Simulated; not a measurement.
# Al2Si3N: from a guess to a relaxed structure, part 2 of 3

Where does this trial cell of Al2Si3N go when cell and atoms are let free?

DFT PBE, scalar-relativistic, plane waves, PAW. The steps go on from the part before.

### Step 4. A loose first relaxation

File input.yaml:

```yaml
crystal:
  lattice:
    - [4.23344367, 0.0, 0.0]
    - [-2.11672184, 3.66626977, 0.0]
    - [0.0, 0.0, 6.89068831]
  atoms:
    - { symbol: Al, position: [0.33333333, 0.66666667, 0.57245438] }
    - { symbol: Al, position: [0.66666667, 0.33333333, 0.57245438] }
    - { symbol: Si, position: [0.33333333, 0.66666667, 0.08895129] }
    - { symbol: Si, position: [0.66666667, 0.33333333, 0.08895129] }
    - { symbol: Si, position: [0.0, 0.0, 0.65828764] }
    - { symbol: "N", position: [0.0, 0.0, 0.84610012] }
basis:
  ecutwfc: 420
kpoints:
  mp_grid: { grid: [6, 6, 4] }
hamiltonian:
  xc: pbe
scf:
  occupations: { method: gaussian, width: 0.1 }
  lower_state_search: "off"
output:
  forces: true
  stress: true
  eigenvalues: true
relax:
  adjacent_minimum: "off"
  f_tol: 0.04
  max_steps: 70
  cell: { stress_tol: 0.4 }
```

Launch:

```console
$ dft run input.yaml --threads 1 --pin off --max-ram 2560MiB --backend cpu --events-out ev --progress --plain --runs-dir out
```

What it wrote:

```text
Warning: RAYON_NUM_THREADS=1 ignored (pool sized by the plan → 1); use --threads N
Engine: dft, aarch64-unknown-linux-gnu
Pseudopotentials: kind: paw
Pseudopotential: Al, paw, valence charge 3, recommended cutoff 420 eV (normal), Al.paw
Pseudopotential: Si, paw, valence charge 4, recommended cutoff 420 eV (normal), Si.paw
Pseudopotential: N, paw, valence charge 5, recommended cutoff 420 eV (normal), N.paw
Functional definition: PBE
  parameter kappa = 0.804
  parameter beta = 0.06672455060314922
  exchange = pbe_x(kappa = kappa, mu = beta*pi^2/3)
  correlation = pbe_c(beta = beta)
Crystal: 6 atoms, lattice volume = 106.950 Å³
Basis set: ecut = 420 eV, 2093 PW (Γ), exchange–correlation on 60×60×96 points (8 copies of the dense FFT grid, shifted against one another)
Bands: 18, of which v1, the nominal top of the filled ones, is band 12 counted from 1 (11 counted from 0)
Symmetry: 12 space group operations
Space group: P6mm (ITA 183), of the structure as read, at distance tolerance 4.7e-5 Å
k-points: 21 of 144 (time reversal used)
Non-local potential: Al, projectors of the file, l = 0: 2, l = 1: 2, l = 2: 1
Non-local potential: Si, projectors of the file, l = 0: 2, l = 1: 2, l = 2: 2
Non-local potential: N, projectors of the file, l = 0: 2, l = 1: 2, l = 2: 1
PAW form: soft (Blöchl's): semilocal exchange-correlation on the pseudo side does not see the compensation charge
PAW one-centre angular grid: Al, 110 points (default); XC on 64 Gauss nodes
PAW one-centre angular grid: Si, 110 points (default); XC on 64 Gauss nodes
PAW one-centre angular grid: N, 110 points (default); XC on 64 Gauss nodes
Initial density: superposition of atomic densities (neutral atoms: chi_scale 0, normalization atom), corrected by the library's trained network
Initial wavefunctions: pseudopotential atomic-orbital guess
Functional: x = pbe(κ = 0.804, μ = 0.2195149727645171), c = pbe(β = 0.06672455060314922)
SCF iter   1: F=—  HF=-3356.524209 eV  |F-HF|=—  |Δ(HF+E_count)|=         —  Δρ=1.42e-2  dr2=4.30e-1  ethr=1.77e-3  ⟨swp⟩=7.0  Hψ=2464  notcnv=0
preconditioner: auto → Kerker (q_TF=auto, 2.112 Å⁻¹)  [metal: Δε(μ)=0.060 eV  Ē_g=7.789 eV  σ=0.100 eV  W_gap=0.32  n_scr=22 (ndim 8)  ℏωp=17.2 eV  f_vac=0.000  D(μ)=2.84/eV (n_scr^D=22)]
SCF iter   2: F=—  HF=-3356.486036 eV  |F-HF|=—  |Δ(HF+E_count)|=   3.82e-2  Δρ=6.43e-3  dr2=1.19e-1  ethr=1.77e-3  ⟨swp⟩=1.0  Hψ=546  notcnv=0  defer=1
preconditioner: auto → Resta (q_TF=auto, 2.112 Å⁻¹)  ε∞=5.8  [insulator: Δε(μ)=0.101 eV  Ē_g=7.819 eV  σ=0.100 eV  W_gap=0.52  n_scr=22 (ndim 8)  ℏωp=17.2 eV  f_vac=0.000  D(μ)=2.47/eV (n_scr^D=22)  ε∞_Penn≈5.8]
SCF iter   3: F=—  HF=-3356.469713 eV  |F-HF|=—  |Δ(HF+E_count)|=   1.63e-2  Δρ=1.14e-3  dr2=3.91e-3  ethr=5.17e-4  ⟨swp⟩=1.8  Hψ=415  notcnv=0  defer=1
SCF iter   4: F=—  HF=-3356.469627 eV  |F-HF|=—  |Δ(HF+E_count)|=   8.59e-5  Δρ=3.12e-4  dr2=2.73e-4  ethr=1.70e-5  ⟨swp⟩=2.4  Hψ=521  notcnv=0  defer=1
SCF iter   5: F=—  HF=-3356.469727 eV  |F-HF|=—  |Δ(HF+E_count)|=   9.97e-5  Δρ=1.06e-4  dr2=2.45e-5  ethr=1.19e-6  ⟨swp⟩=2.5  Hψ=562  notcnv=0  defer=1
SCF iter   6: F=—  HF=-3356.469561 eV  |F-HF|=—  |Δ(HF+E_count)|=   1.66e-4  Δρ=2.71e-5  dr2=1.15e-6  ethr=1.07e-7  ⟨swp⟩=2.0  Hψ=567  notcnv=0  defer=14
SCF iter   7: F=-3356.469563 eV  HF=-3356.469563 eV  |F-HF|=1.61e-8  |Δ(HF+E_count)|=   1.28e-6  Δρ=6.08e-6  dr2=5.20e-8  ethr=4.35e-10  ⟨swp⟩=10.0  Hψ=2291  notcnv=0
SCF 1 converged in 7 iterations: F = -3356.469563 eV  dr2 = 5.20e-8
relax step   1: F+E_penalty+E_count = -3356.46956268 eV  Δ(F+E_penalty+E_count) = +0.000e0 eV  max|allowed force component| = 3.403e1 eV/Å  Δτ_max = 0.0000 Å  P = +25.625 GPa  Ω = 106.950 Å³  (7 SCF iters, dr2 threshold 1.00e-7 eV, accepted)
Crystal: 6 atoms, lattice volume = 107.233 Å³
Initial density: handed on by an earlier stage of this run
Initial wavefunctions: those handed on with the density
SCF iter   1: F=—  HF=-3360.692836 eV  |F-HF|=—  |Δ(HF+E_count)|=         —  Δρ=3.37e-2  dr2=2.17e0  ethr=3.10e-3  ⟨swp⟩=7.4  Hψ=2105  notcnv=0
preconditioner: auto → Kerker (q_TF=auto, 2.111 Å⁻¹)  [metal: Δε(μ)=0.057 eV  Ē_g=7.555 eV  σ=0.100 eV  W_gap=0.31  n_scr=22 (ndim 8)  ℏωp=17.2 eV  f_vac=0.000  D(μ)=2.77/eV (n_scr^D=22)]
SCF iter   2: F=—  HF=-3360.493339 eV  |F-HF|=—  |Δ(HF+E_count)|=   1.99e-1  Δρ=1.67e-2  dr2=5.74e-1  ethr=3.10e-3  ⟨swp⟩=1.4  Hψ=557  notcnv=0  defer=1
SCF iter   3: F=—  HF=-3360.411981 eV  |F-HF|=—  |Δ(HF+E_count)|=   8.14e-2  Δρ=1.47e-3  dr2=7.26e-3  ethr=2.50e-3  ⟨swp⟩=2.3  Hψ=553  notcnv=0  defer=3
SCF iter   4: F=—  HF=-3360.411616 eV  |F-HF|=—  |Δ(HF+E_count)|=   3.65e-4  Δρ=4.82e-4  dr2=2.39e-4  ethr=3.16e-5  ⟨swp⟩=2.4  Hψ=628  notcnv=0  defer=24
SCF iter   5: F=—  HF=-3360.411470 eV  |F-HF|=—  |Δ(HF+E_count)|=   1.46e-4  Δρ=8.84e-5  dr2=2.71e-5  ethr=1.04e-6  ⟨swp⟩=2.2  Hψ=595  notcnv=0  defer=27
SCF iter   6: F=—  HF=-3360.411471 eV  |F-HF|=—  |Δ(HF+E_count)|=   1.35e-6  Δρ=2.84e-5  dr2=2.30e-6  ethr=1.18e-7  ⟨swp⟩=2.3  Hψ=518  notcnv=0  defer=27
SCF iter   7: F=-3360.411472 eV  HF=-3360.411472 eV  |F-HF|=7.02e-8  |Δ(HF+E_count)|=   8.73e-7  Δρ=9.10e-6  dr2=2.05e-7  ethr=2.61e-9  ⟨swp⟩=9.4  Hψ=2074  notcnv=0
SCF 2 converged in 7 iterations: F = -3360.411472 eV  dr2 = 2.05e-7
relax step   2: F+E_penalty+E_count = -3360.41147228 eV  Δ(F+E_penalty+E_count) = -3.942e0 eV  max|allowed force component| = 1.319e1 eV/Å  Δτ_max = 0.1909 Å  P = +9.528 GPa  Ω = 107.233 Å³  energy of the carried Pulay correction = -1.886e-4 eV  (7 SCF iters, dr2 threshold 6.00e-7 eV, accepted)
Crystal: 6 atoms, lattice volume = 107.215 Å³
SCF iter   1: F=—  HF=-3361.877039 eV  |F-HF|=—  |Δ(HF+E_count)|=         —  Δρ=2.16e-2  dr2=9.24e-1  ethr=3.10e-3  ⟨swp⟩=7.1  Hψ=2100  notcnv=0
preconditioner: auto → Resta (q_TF=auto, 2.111 Å⁻¹)  ε∞=6.1  [insulator: Δε(μ)=0.096 eV  Ē_g=7.590 eV  σ=0.100 eV  W_gap=0.50  n_scr=22 (ndim 8)  ℏωp=17.2 eV  f_vac=0.000  D(μ)=2.56/eV (n_scr^D=22)  ε∞_Penn≈6.1]
SCF iter   2: F=—  HF=-3361.761334 eV  |F-HF|=—  |Δ(HF+E_count)|=   1.16e-1  Δρ=1.00e-2  dr2=1.59e-1  ethr=3.10e-3  ⟨swp⟩=1.0  Hψ=546  notcnv=0
preconditioner: auto → Kerker (q_TF=auto, 2.111 Å⁻¹)  [metal: Δε(μ)=0.089 eV  Ē_g=7.640 eV  σ=0.100 eV  W_gap=0.47  n_scr=22 (ndim 8)  ℏωp=17.2 eV  f_vac=0.000  D(μ)=2.78/eV (n_scr^D=22)]
SCF iter   3: F=—  HF=-3361.737763 eV  |F-HF|=—  |Δ(HF+E_count)|=   2.36e-2  Δρ=1.43e-3  dr2=2.49e-3  ethr=6.90e-4  ⟨swp⟩=2.5  Hψ=602  notcnv=0  defer=22
SCF iter   4: F=—  HF=-3361.737713 eV  |F-HF|=—  |Δ(HF+E_count)|=   5.01e-5  Δρ=2.11e-4  dr2=9.08e-5  ethr=1.08e-5  ⟨swp⟩=2.5  Hψ=594  notcnv=0  defer=22
SCF iter   5: F=—  HF=-3361.737717 eV  |F-HF|=—  |Δ(HF+E_count)|=   3.99e-6  Δρ=6.97e-5  dr2=1.56e-5  ethr=3.95e-7  ⟨swp⟩=2.0  Hψ=573  notcnv=0  defer=25
SCF iter   6: F=—  HF=-3361.737722 eV  |F-HF|=—  |Δ(HF+E_count)|=   4.82e-6  Δρ=2.42e-5  dr2=1.64e-6  ethr=6.78e-8  ⟨swp⟩=2.8  Hψ=586  notcnv=0  defer=25
SCF iter   7: F=-3361.737723 eV  HF=-3361.737723 eV  |F-HF|=5.37e-8  |Δ(HF+E_count)|=   1.39e-6  Δρ=5.74e-6  dr2=6.25e-8  ethr=2.61e-9  ⟨swp⟩=9.0  Hψ=1999  notcnv=0
SCF 3 converged in 7 iterations: F = -3361.737723 eV  dr2 = 6.25e-8
relax step   3: F+E_penalty+E_count = -3361.73772308 eV  Δ(F+E_penalty+E_count) = -1.326e0 eV  max|allowed force component| = 5.969e0 eV/Å  Δτ_max = 0.1950 Å  P = +3.167 GPa  Ω = 107.215 Å³  energy of the carried Pulay correction = -1.765e-4 eV  (7 SCF iters, dr2 threshold 6.00e-7 eV, accepted)
[... from here on, the SCF cycles and remarks between the steps are left out ...]
relax step   4: F+E_penalty+E_count = -3362.11266598 eV  Δ(F+E_penalty+E_count) = -3.749e-1 eV  max|allowed force component| = 2.377e0 eV/Å  Δτ_max = 0.1951 Å  P = +2.336 GPa  Ω = 104.296 Å³  energy of the carried Pulay correction = +1.794e-3 eV  (7 SCF iters, dr2 threshold 6.00e-7 eV, accepted)
relax step   5: F+E_penalty+E_count = -3362.29300806 eV  Δ(F+E_penalty+E_count) = -1.803e-1 eV  max|allowed force component| = 2.236e0 eV/Å  Δτ_max = 0.1001 Å  P = +1.735 GPa  Ω = 102.113 Å³  energy of the carried Pulay correction = +3.304e-3 eV  (6 SCF iters, dr2 threshold 6.00e-7 eV, accepted)
relax step   6: F+E_penalty+E_count = -3362.47703357 eV  Δ(F+E_penalty+E_count) = -1.840e-1 eV  max|allowed force component| = 1.296e0 eV/Å  Δτ_max = 0.0953 Å  P = +2.038 GPa  Ω = 97.932 Å³  energy of the carried Pulay correction = +6.286e-3 eV  (6 SCF iters, dr2 threshold 6.00e-7 eV, accepted)
relax step   7: F+E_penalty+E_count = -3362.80383324 eV  Δ(F+E_penalty+E_count) = -3.268e-1 eV  max|allowed force component| = 1.529e0 eV/Å  Δτ_max = 0.1199 Å  P = +0.866 GPa  Ω = 94.805 Å³  energy of the carried Pulay correction = +8.597e-3 eV  (6 SCF iters, dr2 threshold 6.00e-7 eV, accepted)
relax step   8: F+E_penalty+E_count = -3363.16168619 eV  Δ(F+E_penalty+E_count) = -3.579e-1 eV  max|allowed force component| = 1.261e0 eV/Å  Δτ_max = 0.1282 Å  P = +1.238 GPa  Ω = 91.181 Å³  energy of the carried Pulay correction = +1.137e-2 eV  (6 SCF iters, dr2 threshold 6.00e-7 eV, accepted)
relax step   9: F+E_penalty+E_count = -3363.35753845 eV  Δ(F+E_penalty+E_count) = -1.959e-1 eV  max|allowed force component| = 9.782e-1 eV/Å  Δτ_max = 0.1164 Å  P = +3.271 GPa  Ω = 87.918 Å³  energy of the carried Pulay correction = +1.395e-2 eV  (6 SCF iters, dr2 threshold 6.00e-7 eV, accepted)
relax step  10: F+E_penalty+E_count = -3363.38034931 eV  Δ(F+E_penalty+E_count) = -2.281e-2 eV  max|allowed force component| = 4.512e-1 eV/Å  Δτ_max = 0.0492 Å  P = -0.451 GPa  Ω = 91.022 Å³  energy of the carried Pulay correction = +1.149e-2 eV  (6 SCF iters, dr2 threshold 6.00e-7 eV, accepted)
relax step  11: F+E_penalty+E_count = -3363.39165314 eV  Δ(F+E_penalty+E_count) = -1.130e-2 eV  max|allowed force component| = 1.590e-1 eV/Å  Δτ_max = 0.0419 Å  P = -0.413 GPa  Ω = 90.646 Å³  energy of the carried Pulay correction = +1.179e-2 eV  (6 SCF iters, dr2 threshold 6.00e-7 eV, accepted)
relax step  12: F+E_penalty+E_count = -3363.39507172 eV  Δ(F+E_penalty+E_count) = -3.419e-3 eV  max|allowed force component| = 4.821e-2 eV/Å  Δτ_max = 0.0194 Å  P = -0.031 GPa  Ω = 90.084 Å³  energy of the carried Pulay correction = +1.223e-2 eV  (6 SCF iters, dr2 threshold 6.00e-7 eV, accepted)
relax step  13: F+E_penalty+E_count = -3363.39535491 eV  Δ(F+E_penalty+E_count) = -2.832e-4 eV  max|allowed force component| = 1.100e-2 eV/Å  Δτ_max = 0.0059 Å  P = -0.013 GPa  Ω = 90.092 Å³  energy of the carried Pulay correction = +1.222e-2 eV  (6 SCF iters, dr2 threshold 1.45e-7 eV, accepted)
Basis set: ecut = 420 eV, 1811 PW (Γ), exchange–correlation on 64×64×72 points (8 copies of the dense FFT grid, shifted against one another)
Initial wavefunctions: pseudopotential atomic-orbital guess (no wavefunctions were taken with the density)
iter 1 solved again at ethr=3.68e-7 eV; its pass at ethr=3.10e-3 eV (dr2=8.46e-5 eV) is discarded
SCF iter   1: F=—  HF=-3363.400761 eV  |F-HF|=—  |Δ(HF+E_count)|=         —  Δρ=3.00e-4  dr2=1.11e-5  ethr=3.68e-7  ⟨swp⟩=3.0  Hψ=3366  notcnv=0
preconditioner: auto → Kerker (q_TF=auto, 2.173 Å⁻¹)  [metal: Δε(μ)=0.077 eV  Ē_g=8.225 eV  σ=0.100 eV  W_gap=0.41  n_scr=20 (ndim 8)  ℏωp=18.8 eV  f_vac=0.000  D(μ)=3.24/eV (n_scr^D=22)]
SCF iter   2: F=—  HF=-3363.400860 eV  |F-HF|=—  |Δ(HF+E_count)|=   9.89e-5  Δρ=1.57e-4  dr2=2.94e-6  ethr=4.81e-8  ⟨swp⟩=2.2  Hψ=624  notcnv=0
SCF iter   3: F=—  HF=-3363.400875 eV  |F-HF|=—  |Δ(HF+E_count)|=   1.45e-5  Δρ=6.97e-6  dr2=3.39e-8  ethr=1.28e-8  ⟨swp⟩=2.0  Hψ=617  notcnv=0
iter 4 did not close the SCF: its close was put off for the readings that it lacked (scf_convergence_deferred on its scf_iter line)
SCF iter   4: F=-3363.400875 eV  HF=-3363.400875 eV  |F-HF|=1.20e-9  |Δ(HF+E_count)|=   1.47e-8  Δρ=1.32e-6  dr2=2.33e-9  ethr=1.47e-10  ⟨swp⟩=2.3  Hψ=639  notcnv=0
iter 5 did not close the SCF: its close was put off for the readings that it lacked (scf_convergence_deferred on its scf_iter line)
SCF iter   5: F=-3363.400875 eV  HF=-3363.400875 eV  |F-HF|=8.19e-12  |Δ(HF+E_count)|=  3.18e-10  Δρ=2.86e-7  dr2=1.13e-10  ethr=1.01e-11  ⟨swp⟩=2.0  Hψ=622  notcnv=0
SCF iter   6: F=-3363.400875 eV  HF=-3363.400875 eV  |F-HF|=0.00e0  |Δ(HF+E_count)|=  1.46e-11  Δρ=7.92e-8  dr2=1.11e-11  ethr=1.00e-12  ⟨swp⟩=2.1  Hψ=1131  notcnv=0
SCF 14 converged in 6 iterations: F = -3363.400875 eV  dr2 = 1.11e-11
relax step  14: F+E_penalty+E_count = -3363.40087473 eV  Δ(F+E_penalty+E_count) = -5.520e-3 eV  max|allowed force component| = 1.173e-2 eV/Å  Δτ_max = 0.0000 Å  P = +0.052 GPa  Ω = 90.092 Å³  stress off target by 1.70e-1 GPa  SCF on the basis re-selected at this cell (its energy is not comparable with the rows above)  (6 SCF iters)
basis re-selected at this cell: Δ(F+E_penalty+E_count) = -5.520e-3 eV, ΔP = +0.065 GPa vs the last step (what re-selecting the basis moved, of the pressure what is left beyond the Pulay correction that the steps carried, after the strain that the cell walked since its last selection, with what the two solves' SCF thresholds leave and, on support functions, any second-order correction that the steps lacked; it is no measure of the basis error at this ecutwfc). The dense FFT grid was sized anew with the basis: this SCF ran on 32×32×36 points, the steps before it on 30×30×48, so part of this shift can come from that change (see relax.cell in the input reference). This SCF's stress stands 1.70e-1 GPa from its target on what of the cell is left free (relax.cell.stress_tol is 4.00e-1 GPa) and its largest allowed force component is 1.17e-2 eV/Å (relax.f_tol is 4.00e-2 eV/Å): within both
SCF converged after 6 iterations
Free energy (F): -3363.400875 eV
Harris-Foulkes:  -3363.400875 eV  (|F-HF|=0.00e0)
Internal energy: -3363.384677 eV  (E = F + TS)
E sigma→0 (E₀):  -3363.392776 eV
Entropy (-TS):   -0.016198 eV (-2.700 meV/atom)
Fermi energy:    7.944969 eV
--- Per-component energies (eV) ---
  E_band       = 60.403123
  E_kinetic    = 291.827191
  E_local      = -290.559009  (includes V_loc(G=0)·N_el)
  E_nonlocal   = 144.317927
  E_hartree    = 110.137032
  E_xc         = -304.665259
  E_vxc        = -273.823180  (∫ρ·V_xc dr)
  E_paw        = -2598.148774  (= ΣΔE_a)
  E_vpaw       = -31.633992  (= ΣTr[D̂ρ^β])
  E_aug_tail   = 0.000100  (compensation charges beyond the density's cutoff)
  E_ewald      = -716.293885
  E_smearing   = -0.016198  (= −TS)
  E_closure    = 0.000000  (closes the sum)
  Σ components = -3363.400875   (vs F -3363.400875, Δ=0.00e0)
--- Forces (eV/Å), atoms counted from 1 ---
  atom   1  Al     0.00000000    -0.00000000    -0.00375729
  atom   2  Al    -0.00000000     0.00000000    -0.00375729
  atom   3  Si    -0.00000000     0.00000000    -0.00171447
  atom   4  Si     0.00000000     0.00000000    -0.00171447
  atom   5  Si     0.00000000    -0.00000000     0.01172644
  atom   6  N      0.00000000    -0.00000000    -0.00078522
  max |Σ_I F_I| component: 2.31e-6 eV/Å
--- Stress (GPa, compression-positive) ---
        0.162301      -0.000000      -0.000000
       -0.000000       0.162301       0.000000
       -0.000000       0.000000      -0.169571
  P = ⅓ Tr σ = 0.0517 GPa (0.517 kbar)
--- Band table (eV; the first three rows and the last of 21) ---
  k-point 0: bands = ["-7.1970", "-2.0118", "0.0543", "2.5960", "3.7424", "3.7424", "4.4952", "5.1081", "5.1081", "5.9766", "7.6197", "7.6197", "8.7166", "8.8523", "8.9945", "8.9945", "12.4550", "12.4550"]
  k-point 1: bands = ["-7.1374", "-2.1663", "-0.4252", "3.7285", "3.8528", "3.8528", "4.7017", "5.3643", "5.3643", "5.6914", "7.2165", "7.2165", "7.9891", "7.9899", "7.9899", "9.3238", "12.6307", "13.8603"]
  k-point 2: bands = ["-7.0743", "-2.3592", "-0.6672", "3.9809", "3.9809", "4.4748", "4.9814", "5.7997", "5.7997", "6.1058", "6.8405", "6.8405", "7.0711", "7.0711", "7.2618", "9.0922", "11.6969", "14.2563"]
  k-point 20: bands = ["-6.5925", "-0.7508", "-0.7508", "0.1800", "1.0313", "1.0313", "5.0618", "6.2131", "6.4682", "6.4682", "8.6402", "8.6402", "9.9794", "11.1032", "11.1032", "11.8554", "12.2025", "12.2025"]
--- Relaxed structure (13 steps of the walk, 13 accepted, 1 SCFs on fresh bases) ---
  F+E_penalty+E_count = -3363.40087473 eV   max|allowed force component| = 1.173e-2 eV/Å   (the final SCF, on the basis selected at the relaxed cell)
  cell:  # Å, volume = 90.0919 Å³
    - [4.490552357280826, 3.062071790559623e-9, 3.206324257293194e-33]
    - [-2.245276181292245, 3.888932416898254, -2.1253538345582046e-33]
    - [3.727762412134673e-33, 1.5435266237745124e-33, 5.1588826141078625]
  atoms:
    - { symbol: Al, position: [0.3333333333333333, 0.6666666666666667, 0.5344569338675427] }
    - { symbol: Al, position: [0.6666666666666666, 0.33333333333333337, 0.5344569338675427] }
    - { symbol: Si, position: [0.3333333333333333, 0.6666666666666667, 0.043981944476633374] }
    - { symbol: Si, position: [0.6666666666666666, 0.33333333333333337, 0.043981944476633374] }
    - { symbol: Si, position: [-1.2735618294466051e-33, -1.3156474017744709e-33, 0.6643661213602683] }
    - { symbol: N, position: [2.5609557804951574e-33, 2.133891439144101e-33, 1.0059552219513797] }
```

Wall time 66 s (1 thread of Arm Neoverse V1, shared host); peak memory 0.33 GiB.

The steps of the relaxation:

| step | E - E(step 1) (eV/cell) | largest force component (eV/Å) | pressure (GPa) | volume (Å³) |
| --- | --- | --- | --- | --- |
| 1 | 0.0000 | 34.0330 | 25.62 | 106.95 |
| 2 | -3.9419 | 13.1895 | 9.53 | 107.23 |
| 3 | -5.2682 | 5.9694 | 3.17 | 107.21 |
| 4 | -5.6431 | 2.3771 | 2.34 | 104.30 |
| 5 | -5.8234 | 2.2355 | 1.73 | 102.11 |
| 6 | -6.0075 | 1.2959 | 2.04 | 97.93 |
| 7 | -6.3343 | 1.5294 | 0.87 | 94.81 |
| 8 | -6.6921 | 1.2611 | 1.24 | 91.18 |
| 9 | -6.8880 | 0.9782 | 3.27 | 87.92 |
| 10 | -6.9108 | 0.4512 | -0.45 | 91.02 |
| 11 | -6.9221 | 0.1590 | -0.41 | 90.65 |
| 12 | -6.9255 | 0.0482 | -0.03 | 90.08 |
| 13 | -6.9258 | 0.0110 | -0.01 | 90.09 |
| 14 | -6.9313 | 0.0117 | 0.05 | 90.09 |

Step 1 is the start. Step 14 repeats the geometry before it on a plane-wave basis chosen anew for that cell, so its energy need not be comparable with the rows above.

|  | before | after | change |
| --- | --- | --- | --- |
| a (Å) | 4.233 | 4.491 | +6.1 % |
| b (Å) | 4.233 | 4.491 | +6.1 % |
| c (Å) | 6.891 | 5.159 | -25.1 % |
| volume (Å³/atom) | 17.83 | 15.02 | -15.8 % |
| shortest distance (Å) | 1.294 | 1.762 | +36.2 % |
| space group (0.01 Å) | P6mm | P6mm | same |

The run keeps the 12 symmetry operations of the start, so it could not have lowered the symmetry.

### Step 5. Spin check on a coarse mesh

File input.yaml:

```yaml
crystal:
  lattice:
    - [4.4905523573, 0.0, 0.0]
    - [-2.2452761786, 3.8889324184, 0.0]
    - [0.0, 0.0, 5.1588826141]
  atoms:
    - { symbol: Al, position: [0.3333333333, 0.6666666667, 0.5344569339] }
    - { symbol: Al, position: [0.6666666667, 0.3333333333, 0.5344569339] }
    - { symbol: Si, position: [0.3333333333, 0.6666666667, 0.0439819445] }
    - { symbol: Si, position: [0.6666666667, 0.3333333333, 0.0439819445] }
    - { symbol: Si, position: [0.0, 0.0, 0.6643661214] }
    - { symbol: "N", position: [0.0, 0.0, 0.005955222], spin: 1.0 }
basis:
  ecutwfc: 420
kpoints:
  mp_grid: { grid: [6, 6, 4] }
hamiltonian:
  xc: pbe
scf:
  occupations: { method: gaussian, width: 0.1 }
  lower_state_search: "off"
output:
  forces: true
  stress: true
  eigenvalues: true
  populations: true
magnetization:
  spin_polarized: true
```

Launch:

```console
$ dft run input.yaml --threads 1 --pin off --max-ram 2560MiB --backend cpu --events-out ev --progress --plain --runs-dir out
```

What it wrote, cut to the lines that bear on the results:

```text
[...]
SCF converged after 17 iterations
Magnetization: -0.0000 μB (11.5000 up, 11.5000 down)
Absolute magnetization: 0.0000 μB (∫|ρ↑−ρ↓|, with the PAW one-centre terms)
Spin contamination: 0.0000 ħ² per cell (⟨S²⟩ above its minimum at these occupations)
[...]
--- Löwdin populations: 6 sites ---
  site symbol       q [e]    m [muB]
     0     Al      2.9229    -0.0000
     1     Al      2.9229    -0.0000
     2     Si      3.7811    -0.0000
     3     Si      3.7811    -0.0000
     4     Si      3.5717    -0.0000
     5      N      5.6980     0.0000
  spilling = 0.014013 (of n_electrons = 23.000000)
```

Run time: 16 s. Hardware: 1 thread of Arm Neoverse V1, shared host; peak memory 0.33 GiB.

Site by site:

| atom | Löwdin electrons |
| --- | --- |
| Al1 | 2.92 |
| Al2 | 2.92 |
| Si3 | 3.78 |
| Si4 | 3.78 |
| Si5 | 3.57 |
| N6 | 5.70 |

The Löwdin counts miss 0.32 of the 23 electrons, which the atomic orbitals do not span, so they are no charges.

The same cell is solved with trial moments on N. The largest site moment that stays is 0.00 μB and the cell's total 0.00 μB. The workflow keeps spin only above 0.25 μB on a site, so the next run goes without spin.

(Part 2 of 3 ends here.)
